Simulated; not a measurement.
**Ti: one candidate structure**

Aim: relax Ti from this start, S type (R-3, No. 148), and see where it ends.

Program: an electronic-structure code. Level of theory: DFT PBE, scalar-relativistic, plane waves, PAW. These are calculated values, not measurements.

## 1. The system as given

It takes space group R-3 (No. 148, trigonal). Conventional cell: a = 9.797 Å, b = 9.797 Å, c = 3.845 Å, α = 90.00°, β = 90.00°, γ = 120.00°. Ti (site symmetry 1) is surrounded by 2 Ti at 1.88 Å.

As a file:

```cif
data_structure
_symmetry_space_group_name_H-M 'P 1'
_symmetry_Int_Tables_number 1
_cell_length_a 5.7999
_cell_length_b 5.7999
_cell_length_c 5.7999
_cell_angle_alpha 115.262
_cell_angle_beta 115.262
_cell_angle_gamma 115.262
_cell_volume 106.54
loop_
_atom_site_label
_atom_site_type_symbol
_atom_site_fract_x
_atom_site_fract_y
_atom_site_fract_z
_atom_site_occupancy
Ti1 Ti 0.58450 0.35100 0.24650 1
Ti2 Ti 0.24650 0.58450 0.35100 1
Ti3 Ti 0.35100 0.24650 0.58450 1
Ti4 Ti 0.41550 0.64900 0.75350 1
Ti5 Ti 0.75350 0.41550 0.64900 1
Ti6 Ti 0.64900 0.75350 0.41550 1
```

## 2. Probe: one point at the start

The input, input.yaml:

```yaml
crystal:
  lattice:
    - [4.8986956972, 2.8282632794, 1.2816236247]
    - [-4.8986956972, 2.8282632794, 1.2816236247]
    - [0.0, -5.6565265589, 1.2816236247]
  atoms:
    - { symbol: Ti, position: [0.5845, 0.351, 0.2465] }
    - { symbol: Ti, position: [0.2465, 0.5845, 0.351] }
    - { symbol: Ti, position: [0.351, 0.2465, 0.5845] }
    - { symbol: Ti, position: [0.4155, 0.649, 0.7535] }
    - { symbol: Ti, position: [0.7535, 0.4155, 0.649] }
    - { symbol: Ti, position: [0.649, 0.7535, 0.4155] }
basis:
  ecutwfc: 420
kpoints:
  mp_grid: { grid: [6, 6, 6] }
hamiltonian:
  xc: pbe
scf:
  occupations: { method: gaussian, width: 0.1 }
  lower_state_search: "off"
output:
  forces: true
  stress: true
  eigenvalues: true
```

Standard output, cut to the lines that bear on the results:

```text
Warning: RAYON_NUM_THREADS=1 ignored (pool sized by the plan → 1); use --threads N
[...]
Pseudopotentials: kind: paw
Pseudopotential: Ti, paw, valence charge 12, recommended cutoff 420 eV (normal), Ti.paw
Functional definition: PBE
[...]
Crystal: 6 atoms, lattice volume = 106.540 Å³
Basis set: ecut = 420 eV, 2135 PW (Γ), exchange–correlation on 80×80×80 points (8 copies of the dense FFT grid, shifted against one another)
Bands: 44, of which v1, the nominal top of the filled ones, is band 36 counted from 1 (35 counted from 0)
Symmetry: 6 space group operations
Space group: R-3 (ITA 148), of the structure as read, at distance tolerance 4.7e-5 Å
k-points: 40 of 216
[...]
SCF converged after 7 iterations
Free energy (F): -14987.498381 eV
[...]
E sigma→0 (E₀):  -14987.487654 eV
Entropy (-TS):   -0.021453 eV (-3.576 meV/atom)
Fermi energy:    12.573806 eV
[...]
--- Forces (eV/Å), atoms counted from 1 ---
  atom   1  Ti     2.51447602     2.58614603    -4.74393518
  atom   2  Ti    -3.49690617     0.88452709    -4.74393518
  atom   3  Ti     0.98243015    -3.47067312    -4.74393518
  atom   4  Ti    -2.51447602    -2.58614603     4.74393518
  atom   5  Ti     3.49690617    -0.88452709     4.74393518
  atom   6  Ti    -0.98243015     3.47067312     4.74393518
[...]
--- Stress (GPa, compression-positive) ---
       24.315181      -0.000000      -0.000000
        0.000000      24.315181       0.000000
       -0.000000       0.000000       0.939291
  P = ⅓ Tr σ = 16.5232 GPa (165.232 kbar)
--- Band table (eV; the first three rows and the last of 40) ---
[...]
```

Run time: 10 s. Hardware: 1 thread of an x86-64 CPU, shared host; peak memory 0.5 GiB.

The probe gives pressure 16.5 GPa, largest force 5.96 eV/Å, gap on this mesh none (metal). With stress or forces this large, a rough relaxation on a coarse mesh goes ahead of the careful one.

## 3. Rough relaxation on the coarse mesh

input.yaml, as its differences from that of step 2:

```diff
@@ -25 +25,6 @@
   eigenvalues: true
+relax:
+  adjacent_minimum: "off"
+  f_tol: 0.04
+  max_steps: 70
+  cell: { stress_tol: 0.4 }
```

Standard output:

```text
Warning: RAYON_NUM_THREADS=1 ignored (pool sized by the plan → 1); use --threads N
Engine: dft, x86_64-unknown-linux-gnu
[... 3 set-up lines as earlier in the session ...]
  parameter kappa = 0.804
  parameter beta = 0.06672455060314922
  exchange = pbe_x(kappa = kappa, mu = beta*pi^2/3)
  correlation = pbe_c(beta = beta)
Crystal: 6 atoms, lattice volume = 106.540 Å³
Basis set: ecut = 420 eV, 2135 PW (Γ), exchange–correlation on 80×80×80 points (8 copies of the dense FFT grid, shifted against one another)
Bands: 44, of which v1, the nominal top of the filled ones, is band 36 counted from 1 (35 counted from 0)
[... 2 set-up lines as earlier in the session ...]
k-points: 40 of 216
Non-local potential: Ti, projectors of the file, l = 0: 3, l = 1: 2, l = 2: 3, l = 3: 1
PAW form: soft (Blöchl's): semilocal exchange-correlation on the pseudo side does not see the compensation charge
PAW one-centre angular grid: Ti, 590 points (default); XC on 64 Gauss nodes
Initial density: superposition of atomic densities (neutral atoms: chi_scale 0, normalization atom), corrected by the library's trained network
Initial wavefunctions: pseudopotential atomic-orbital guess
Functional: x = pbe(κ = 0.804, μ = 0.2195149727645171), c = pbe(β = 0.06672455060314922)
SCF iter   1: F=—  HF=-14987.636596 eV  |F-HF|=—  |Δ(HF+E_count)|=         —  Δρ=2.51e-2  dr2=5.23e-1  ethr=1.77e-3  ⟨swp⟩=7.0  Hψ=6966  notcnv=0
preconditioner: auto → Kerker (q_TF=auto, 2.556 Å⁻¹)  [metal: Δε(μ)=0.024 eV  Ē_g=3.332 eV  σ=0.100 eV  W_gap=0.14  n_scr=36 (ndim 8)  ℏωp=17.6 eV  f_vac=0.000  D(μ)=4.38/eV (n_scr^D=42)]
SCF iter   2: F=—  HF=-14987.525506 eV  |F-HF|=—  |Δ(HF+E_count)|=   1.11e-1  Δρ=1.27e-2  dr2=1.49e-1  ethr=7.26e-4  ⟨swp⟩=2.2  Hψ=2425  notcnv=0  defer=67
SCF iter   3: F=—  HF=-14987.497976 eV  |F-HF|=—  |Δ(HF+E_count)|=   2.75e-2  Δρ=2.35e-3  dr2=6.13e-3  ethr=2.06e-4  ⟨swp⟩=2.0  Hψ=2392  notcnv=0  defer=67
SCF iter   4: F=—  HF=-14987.498400 eV  |F-HF|=—  |Δ(HF+E_count)|=   4.24e-4  Δρ=5.28e-4  dr2=4.31e-4  ethr=8.51e-6  ⟨swp⟩=2.0  Hψ=2175  notcnv=0  defer=67
SCF iter   5: F=—  HF=-14987.498380 eV  |F-HF|=—  |Δ(HF+E_count)|=   2.04e-5  Δρ=1.22e-4  dr2=1.53e-5  ethr=5.99e-7  ⟨swp⟩=2.0  Hψ=2177  notcnv=0  defer=67
SCF iter   6: F=—  HF=-14987.498381 eV  |F-HF|=—  |Δ(HF+E_count)|=   1.32e-6  Δρ=4.54e-5  dr2=2.25e-6  ethr=2.13e-8  ⟨swp⟩=3.0  Hψ=3294  notcnv=0  defer=67
SCF iter   7: F=-14987.498381 eV  HF=-14987.498381 eV  |F-HF|=7.12e-9  |Δ(HF+E_count)|=   2.46e-7  Δρ=9.16e-6  dr2=7.87e-8  ethr=1.39e-10  ⟨swp⟩=9.1  Hψ=8802  notcnv=0
SCF 1 converged in 7 iterations: F = -14987.498381 eV  dr2 = 7.87e-8
relax step   1: F+E_penalty+E_count = -14987.49838113 eV  Δ(F+E_penalty+E_count) = +0.000e0 eV  max|allowed force component| = 4.744e0 eV/Å  Δτ_max = 0.0000 Å  P = +16.523 GPa  Ω = 106.540 Å³  (7 SCF iters, dr2 threshold 1.00e-7 eV, accepted)
Crystal: 6 atoms, lattice volume = 100.692 Å³
Basis set: ecut = 420 eV, 1967 PW (Γ), exchange–correlation on 80×80×80 points (8 copies of the dense FFT grid, shifted against one another)
Initial density: handed on by an earlier stage of this run
Initial wavefunctions: those handed on with the density
iter 1 solved again at ethr=2.50e-3 eV; its pass at ethr=3.10e-3 eV (dr2=1.80e0 eV) is discarded
SCF iter   1: F=—  HF=-14990.931227 eV  |F-HF|=—  |Δ(HF+E_count)|=         —  Δρ=3.40e-2  dr2=1.80e0  ethr=2.50e-3  ⟨swp⟩=1.0  Hψ=9450  notcnv=0
preconditioner: auto → Kerker (q_TF=auto, 2.580 Å⁻¹)  [metal: Δε(μ)=0.025 eV  Ē_g=3.083 eV  σ=0.100 eV  W_gap=0.14  n_scr=30 (ndim 8)  ℏωp=18.1 eV  f_vac=0.000  D(μ)=5.97/eV (n_scr^D=54)]
SCF iter   2: F=—  HF=-14990.596667 eV  |F-HF|=—  |Δ(HF+E_count)|=   3.35e-1  Δρ=1.64e-2  dr2=4.98e-1  ethr=2.50e-3  ⟨swp⟩=2.8  Hψ=2397  notcnv=0
SCF iter   3: F=—  HF=-14990.468960 eV  |F-HF|=—  |Δ(HF+E_count)|=   1.28e-1  Δρ=2.85e-3  dr2=1.45e-2  ethr=6.92e-4  ⟨swp⟩=2.1  Hψ=2704  notcnv=0  defer=43
SCF iter   4: F=—  HF=-14990.466523 eV  |F-HF|=—  |Δ(HF+E_count)|=   2.44e-3  Δρ=7.32e-4  dr2=4.19e-4  ethr=2.02e-5  ⟨swp⟩=2.0  Hψ=2332  notcnv=0  defer=43
SCF iter   5: F=—  HF=-14990.466502 eV  |F-HF|=—  |Δ(HF+E_count)|=   2.16e-5  Δρ=1.31e-4  dr2=1.90e-5  ethr=5.82e-7  ⟨swp⟩=2.1  Hψ=2280  notcnv=0  defer=43
SCF iter   6: F=—  HF=-14990.466503 eV  |F-HF|=—  |Δ(HF+E_count)|=   8.14e-7  Δρ=4.03e-5  dr2=1.11e-6  ethr=2.64e-8  ⟨swp⟩=2.6  Hψ=2922  notcnv=0  defer=43
SCF iter   7: F=-14990.466503 eV  HF=-14990.466503 eV  |F-HF|=1.62e-8  |Δ(HF+E_count)|=   6.02e-8  Δρ=8.20e-6  dr2=6.97e-8  ethr=8.33e-10  ⟨swp⟩=9.7  Hψ=7885  notcnv=0
SCF 2 converged in 7 iterations: F = -14990.466503 eV  dr2 = 6.97e-8
relax step   2: F+E_penalty+E_count = -14990.46650253 eV  Δ(F+E_penalty+E_count) = -2.968e0 eV  max|allowed force component| = 2.256e0 eV/Å  Δτ_max = 0.1298 Å  P = +9.462 GPa  Ω = 100.692 Å³  energy of the carried Pulay correction = +2.904e-3 eV  (7 SCF iters, dr2 threshold 6.00e-7 eV, accepted)
Crystal: 6 atoms, lattice volume = 98.642 Å³
Basis set: ecut = 420 eV, 1965 PW (Γ), exchange–correlation on 80×80×80 points (8 copies of the dense FFT grid, shifted against one another)
iter 1 solved again at ethr=2.82e-3 eV; its pass at ethr=3.10e-3 eV (dr2=2.03e0 eV) is discarded
SCF iter   1: F=—  HF=-14992.783526 eV  |F-HF|=—  |Δ(HF+E_count)|=         —  Δρ=2.99e-2  dr2=2.04e0  ethr=2.82e-3  ⟨swp⟩=1.0  Hψ=9355  notcnv=0
preconditioner: auto → Kerker (q_TF=auto, 2.589 Å⁻¹)  [metal: Δε(μ)=0.010 eV  Ē_g=2.853 eV  σ=0.100 eV  W_gap=0.06  n_scr=30 (ndim 8)  ℏωp=18.3 eV  f_vac=0.000  D(μ)=8.97/eV (n_scr^D=102)]
SCF iter   2: F=—  HF=-14992.448514 eV  |F-HF|=—  |Δ(HF+E_count)|=   3.35e-1  Δρ=1.56e-2  dr2=7.08e-1  ethr=2.82e-3  ⟨swp⟩=2.2  Hψ=2049  notcnv=0
SCF iter   3: F=—  HF=-14992.283864 eV  |F-HF|=—  |Δ(HF+E_count)|=   1.65e-1  Δρ=2.33e-3  dr2=1.33e-2  ethr=9.84e-4  ⟨swp⟩=2.0  Hψ=2626  notcnv=0  defer=13
SCF iter   4: F=—  HF=-14992.281559 eV  |F-HF|=—  |Δ(HF+E_count)|=   2.31e-3  Δρ=9.36e-4  dr2=1.31e-3  ethr=1.85e-5  ⟨swp⟩=2.0  Hψ=2468  notcnv=0  defer=13
SCF iter   5: F=—  HF=-14992.281282 eV  |F-HF|=—  |Δ(HF+E_count)|=   2.77e-4  Δρ=2.04e-4  dr2=6.09e-5  ethr=1.82e-6  ⟨swp⟩=2.0  Hψ=2187  notcnv=0  defer=13
SCF iter   6: F=—  HF=-14992.281279 eV  |F-HF|=—  |Δ(HF+E_count)|=   2.83e-6  Δρ=6.86e-5  dr2=3.51e-6  ethr=8.45e-8  ⟨swp⟩=2.1  Hψ=2322  notcnv=0  defer=13
SCF iter   7: F=-14992.281278 eV  HF=-14992.281278 eV  |F-HF|=1.53e-7  |Δ(HF+E_count)|=   8.82e-7  Δρ=1.73e-5  dr2=3.89e-7  ethr=8.33e-10  ⟨swp⟩=10.1  Hψ=8708  notcnv=0
SCF 3 converged in 7 iterations: F = -14992.281278 eV  dr2 = 3.89e-7
relax step   3: F+E_penalty+E_count = -14992.28127806 eV  Δ(F+E_penalty+E_count) = -1.815e0 eV  max|allowed force component| = 1.695e0 eV/Å  Δτ_max = 0.0950 Å  P = +7.257 GPa  Ω = 98.642 Å³  energy of the carried Pulay correction = +3.962e-3 eV  (7 SCF iters, dr2 threshold 6.00e-7 eV, accepted)
[... from here on, the SCF cycles and remarks between the steps are left out ...]
relax step   4: F+E_penalty+E_count = -14994.13259105 eV  Δ(F+E_penalty+E_count) = -1.851e0 eV  max|allowed force component| = 1.183e0 eV/Å  Δτ_max = 0.1334 Å  P = +6.469 GPa  Ω = 99.375 Å³  energy of the carried Pulay correction = +3.581e-3 eV  (8 SCF iters, dr2 threshold 6.00e-7 eV, accepted)
relax step   5: F+E_penalty+E_count = -14995.27378411 eV  Δ(F+E_penalty+E_count) = -1.141e0 eV  max|allowed force component| = 4.032e-1 eV/Å  Δτ_max = 0.1657 Å  P = +1.977 GPa  Ω = 106.767 Å³  energy of the carried Pulay correction = -1.094e-4 eV  (8 SCF iters, dr2 threshold 6.00e-7 eV, accepted)
relax step   6: F+E_penalty+E_count = -14995.85748891 eV  Δ(F+E_penalty+E_count) = -5.837e-1 eV  max|allowed force component| = 1.256e-1 eV/Å  Δτ_max = 0.2000 Å  P = -1.317 GPa  Ω = 110.352 Å³  energy of the carried Pulay correction = -1.809e-3 eV  (7 SCF iters, dr2 threshold 6.00e-7 eV, accepted)
relax step   7: F+E_penalty+E_count = -14995.81073422 eV  Δ(F+E_penalty+E_count) = +4.675e-2 eV  max|allowed force component| = 1.789e-1 eV/Å  Δτ_max = 0.0794 Å  P = +1.421 GPa  Ω = 107.953 Å³  energy of the carried Pulay correction = -6.778e-4 eV  (7 SCF iters, dr2 threshold 6.00e-7 eV, rejected (line search))
relax step   8: F+E_penalty+E_count = -14995.88513437 eV  Δ(F+E_penalty+E_count) = -2.765e-2 eV  max|allowed force component| = 1.540e-2 eV/Å  Δτ_max = 0.0314 Å  P = -0.132 GPa  Ω = 109.076 Å³  energy of the carried Pulay correction = -1.211e-3 eV  (9 SCF iters, accepted)
relax step   9: F+E_penalty+E_count = -14995.94112312 eV  Δ(F+E_penalty+E_count) = -5.599e-2 eV  max|allowed force component| = 1.502e-2 eV/Å  Δτ_max = 0.0000 Å  P = +0.892 GPa  Ω = 109.076 Å³  stress off target by 1.47e0 GPa  SCF on the basis re-selected at this cell (its energy is not comparable with the rows above)  (6 SCF iters)
relax step  10: F+E_penalty+E_count = -14995.96017116 eV  Δ(F+E_penalty+E_count) = -1.905e-2 eV  max|allowed force component| = 3.272e-2 eV/Å  Δτ_max = 0.0120 Å  P = +0.402 GPa  Ω = 110.025 Å³  energy of the carried Pulay correction = -8.805e-5 eV  (6 SCF iters, dr2 threshold 6.00e-7 eV, accepted)
relax step  11: F+E_penalty+E_count = -14995.96401984 eV  Δ(F+E_penalty+E_count) = -3.849e-3 eV  max|allowed force component| = 2.412e-2 eV/Å  Δτ_max = 0.0100 Å  P = +0.038 GPa  Ω = 110.753 Å³  energy of the carried Pulay correction = -1.687e-4 eV  (6 SCF iters, dr2 threshold 6.00e-7 eV, accepted)
iter 1 solved again at ethr=3.05e-6 eV; its pass at ethr=3.10e-3 eV (dr2=2.20e-3 eV) is discarded
SCF iter   1: F=—  HF=-14995.963995 eV  |F-HF|=—  |Δ(HF+E_count)|=         —  Δρ=2.03e-4  dr2=1.16e-6  ethr=3.05e-6  ⟨swp⟩=3.1  Hψ=10914  notcnv=0
eigensolver tolerance schedule: the retry pair's looser diagonalisation over-reported the residual by 1898.05 of it (diagonalisation noise at an unbounded share of the residual, at the tolerance the schedule requests for it); recorded, not acted on — ethr = c·dr2/N_el stays at c = 1.0e-1
preconditioner: auto → Kerker (q_TF=auto, 2.539 Å⁻¹)  [metal: Δε(μ)=0.002 eV  Ē_g=2.305 eV  σ=0.100 eV  W_gap=0.01  n_scr=30 (ndim 8)  ℏωp=17.3 eV  f_vac=0.000  D(μ)=10.80/eV (n_scr^D=138)]
SCF iter   2: F=—  HF=-14995.964080 eV  |F-HF|=—  |Δ(HF+E_count)|=   8.56e-5  Δρ=1.03e-4  dr2=2.91e-7  ethr=1.61e-9  ⟨swp⟩=3.0  Hψ=3169  notcnv=0
SCF iter   3: F=—  HF=-14995.964123 eV  |F-HF|=—  |Δ(HF+E_count)|=   4.27e-5  Δρ=5.22e-6  dr2=1.15e-8  ethr=4.04e-10  ⟨swp⟩=1.9  Hψ=2057  notcnv=0
iter 4 did not close the SCF: its close was put off for the readings that it lacked (scf_convergence_deferred on its scf_iter line)
SCF iter   4: F=-14995.964123 eV  HF=-14995.964123 eV  |F-HF|=7.51e-10  |Δ(HF+E_count)|=   5.19e-8  Δρ=1.53e-6  dr2=2.52e-9  ethr=1.59e-11  ⟨swp⟩=3.0  Hψ=3431  notcnv=0
iter 5 did not close the SCF: its close was put off for the readings that it lacked (scf_convergence_deferred on its scf_iter line)
SCF iter   5: F=-14995.964123 eV  HF=-14995.964123 eV  |F-HF|=8.73e-11  |Δ(HF+E_count)|=  9.26e-10  Δρ=5.59e-7  dr2=4.74e-10  ethr=3.50e-12  ⟨swp⟩=3.0  Hψ=3255  notcnv=0
SCF iter   6: F=-14995.964123 eV  HF=-14995.964123 eV  |F-HF|=1.27e-11  |Δ(HF+E_count)|=  2.36e-10  Δρ=1.00e-7  dr2=2.92e-11  ethr=1.00e-12  ⟨swp⟩=3.0  Hψ=4578  notcnv=0
SCF 12 converged in 6 iterations: F = -14995.964123 eV  dr2 = 2.92e-11
relax step  12: F+E_penalty+E_count = -14995.96412311 eV  Δ(F+E_penalty+E_count) = -1.033e-4 eV  max|allowed force component| = 2.411e-2 eV/Å  Δτ_max = 0.0000 Å  P = +0.034 GPa  Ω = 110.753 Å³  stress off target by 3.77e-2 GPa  SCF on the basis re-selected at this cell (its energy is not comparable with the rows above)  (6 SCF iters)
basis re-selected at this cell: Δ(F+E_penalty+E_count) = -1.033e-4 eV, ΔP = -0.005 GPa vs the last step (what re-selecting the basis moved, of the pressure what is left beyond the Pulay correction that the steps carried, after the strain that the cell walked since its last selection, with what the two solves' SCF thresholds leave and, on support functions, any second-order correction that the steps lacked; it is no measure of the basis error at this ecutwfc). This SCF's stress stands 3.77e-2 GPa from its target on what of the cell is left free (relax.cell.stress_tol is 4.00e-1 GPa) and its largest allowed force component is 2.41e-2 eV/Å (relax.f_tol is 4.00e-2 eV/Å): within both
SCF converged after 6 iterations
Free energy (F): -14995.964123 eV
Harris-Foulkes:  -14995.964123 eV  (|F-HF|=1.27e-11)
Internal energy: -14995.910130 eV  (E = F + TS)
E sigma→0 (E₀):  -14995.937127 eV
Entropy (-TS):   -0.053993 eV (-8.999 meV/atom)
Fermi energy:    12.213544 eV
--- Per-component energies (eV) ---
  E_band       = -1010.932405
  E_kinetic    = 1637.417990
  E_local      = -5474.588682  (includes V_loc(G=0)·N_el)
  E_nonlocal   = 52.792049
  E_hartree    = 2266.535617
  E_xc         = -583.682422
  E_vxc        = -730.152647  (∫ρ·V_xc dr)
  E_paw        = -6288.004297  (= ΣΔE_a)
  E_vpaw       = -1029.472968  (= ΣTr[D̂ρ^β])
  E_aug_tail   = 0.000751  (compensation charges beyond the density's cutoff)
  E_ewald      = -6606.381136
  E_smearing   = -0.053993  (= −TS)
  E_closure    = 0.000000  (closes the sum)
  Σ components = -14995.964123   (vs F -14995.964123, Δ=0.00e0)
--- Forces (eV/Å), atoms counted from 1 ---
  atom   1  Ti     0.00369935     0.02411366    -0.00254343
  atom   2  Ti    -0.02273272    -0.00885310    -0.00254343
  atom   3  Ti     0.01903337    -0.01526056    -0.00254343
  atom   4  Ti    -0.00369935    -0.02411366     0.00254343
  atom   5  Ti     0.02273272     0.00885310     0.00254343
  atom   6  Ti    -0.01903337     0.01526056     0.00254343
  max |Σ_I F_I| component: 6.94e-18 eV/Å
--- Stress (GPa, compression-positive) ---
        0.037710       0.000000       0.000000
       -0.000000       0.037710       0.000000
        0.000000       0.000000       0.026064
  P = ⅓ Tr σ = 0.0338 GPa (0.338 kbar)
--- Band table (eV; the first three rows and the last of 40) ---
  k-point 0: bands = ["-44.3600", "-44.2293", "-44.2293", "-44.2072", "-44.2072", "-44.1918", "-20.8562", "-20.8218", "-20.8218", "-20.8029", "-20.6444", "-20.6444", "-20.4434", "-20.4242", "-20.4242", "-20.4036", "-20.4036", "-20.3999", "-20.2848", "-20.2825", "-20.2825", "-20.2338", "-20.1819", "-20.1819", "6.4411", "9.8157", "9.9601", "9.9601", "10.1568", "10.1568", "10.7158", "11.6816", "11.6816", "11.9128", "12.4455", "12.4455", "12.4551", "12.7158", "12.9640", "12.9640", "13.3617", "13.3617", "13.4357", "13.6941"]
  k-point 1: bands = ["-44.3382", "-44.2309", "-44.2197", "-44.2099", "-44.1938", "-44.1847", "-20.8460", "-20.8336", "-20.8124", "-20.7796", "-20.6791", "-20.6327", "-20.4994", "-20.4720", "-20.4417", "-20.4347", "-20.4058", "-20.3968", "-20.3431", "-20.3242", "-20.3134", "-20.2754", "-20.2056", "-20.1912", "7.0495", "10.0361", "10.1776", "10.3044", "10.5950", "10.6581", "10.8847", "11.4811", "11.5838", "11.8226", "12.0007", "12.1914", "12.2133", "12.4183", "12.5730", "12.5928", "13.0615", "13.1687", "13.3620", "13.9424"]
  k-point 2: bands = ["-44.2862", "-44.2275", "-44.2130", "-44.2039", "-44.1814", "-44.1698", "-20.8666", "-20.8650", "-20.7963", "-20.7693", "-20.7140", "-20.6938", "-20.5721", "-20.5607", "-20.5117", "-20.4899", "-20.4564", "-20.4268", "-20.3873", "-20.3637", "-20.3420", "-20.2656", "-20.2604", "-20.2293", "8.6044", "10.1295", "10.3073", "10.5610", "10.8560", "10.9923", "11.1639", "11.2499", "11.4314", "11.5197", "11.7559", "11.8742", "12.0716", "12.2429", "12.3702", "12.4708", "13.2462", "13.5490", "13.7687", "14.1262"]
  k-point 39: bands = ["-44.2357", "-44.2357", "-44.2042", "-44.2042", "-44.2037", "-44.1505", "-20.8493", "-20.8493", "-20.7925", "-20.7925", "-20.7650", "-20.6941", "-20.6302", "-20.6260", "-20.6260", "-20.5165", "-20.5165", "-20.4425", "-20.3883", "-20.3883", "-20.3269", "-20.2670", "-20.2177", "-20.2177", "10.0231", "10.0231", "10.1563", "10.1563", "10.7242", "11.0441", "11.0821", "11.0821", "11.3841", "11.7169", "12.0719", "12.0719", "12.2206", "12.4412", "12.4412", "12.4646", "12.4646", "13.2364", "13.5787", "14.5127"]
--- Relaxed structure (10 steps of the walk, 9 accepted, 2 SCFs on fresh bases) ---
  F+E_penalty+E_count = -14995.96412311 eV   max|allowed force component| = 2.411e-2 eV/Å   (the final SCF, on the basis selected at the relaxed cell)
  cell:  # Å, volume = 110.7534 Å³
    - [5.6811064543869945, 3.2799883407223693, 0.9906052139302227]
    - [-5.6811064543869945, 3.2799883407223693, 0.990605213930223]
    - [-2.716481419132529e-16, -6.559976681483386, 0.9906052138022615]
  atoms:
    - { symbol: Ti, position: [0.4852496491599075, 0.21910870439380878, 0.07348030421392301] }
    - { symbol: Ti, position: [0.07348030421392293, 0.4852496491599074, 0.21910870439380875] }
    - { symbol: Ti, position: [0.2191087043938088, 0.07348030421392304, 0.48524964915990754] }
    - { symbol: Ti, position: [0.5147503508400926, 0.7808912956061912, 0.9265196957860767] }
    - { symbol: Ti, position: [0.926519695786077, 0.5147503508400926, 0.7808912956061911] }
    - { symbol: Ti, position: [0.7808912956061913, 0.9265196957860771, 0.5147503508400926] }
```

Wall time 2.3 min (1 thread of an x86-64 CPU, shared host); peak memory 0.55 GiB.

The steps of the relaxation:

```
step  energy from step 1 (eV/cell)  largest force component (eV/Å)  pressure (GPa)  volume (Å³)
   1                        0.0000                          4.7439           16.52       106.54
   2                       -2.9681                          2.2555            9.46       100.69
   3                       -4.7829                          1.6952            7.26        98.64
   4                       -6.6342                          1.1834            6.47        99.38
   5                       -7.7754                          0.4032            1.98       106.77
   6                       -8.3591                          0.1256           -1.32       110.35
   7                       -8.3124                          0.1789            1.42       107.95
   8                       -8.3868                          0.0154           -0.13       109.08
   9                       -8.4427                          0.0150            0.89       109.08
  10                       -8.4618                          0.0327            0.40       110.03
  11                       -8.4656                          0.0241            0.04       110.75
  12                       -8.4657                          0.0241            0.03       110.75
```

Step 1 is the start. Steps 9, 12 each repeat the geometry before them on a plane-wave basis chosen anew, so the energy can jump there without any move. The walk judges its steps with a correction for the finite basis (Pulay term) that this column leaves out, so accepted steps can climb here and lower ones be refused.

Lengths and angles in the start's conventional setting:

|  | before | after | change |
| --- | --- | --- | --- |
| a (Å) | 9.797 | 11.362 | +16.0 % |
| b (Å) | 9.797 | 11.362 | +16.0 % |
| c (Å) | 3.845 | 2.972 | -22.7 % |
| volume (Å³/atom) | 17.76 | 18.46 | +4.0 % |
| shortest distance (Å) | 1.881 | 2.740 | +45.6 % |
| space group (0.01 Å) | R-3 | R-3 | same |

Forces and stress were held to the start's 6 operations: a distortion of lower symmetry was not tested.

[end of part 1 of 2]
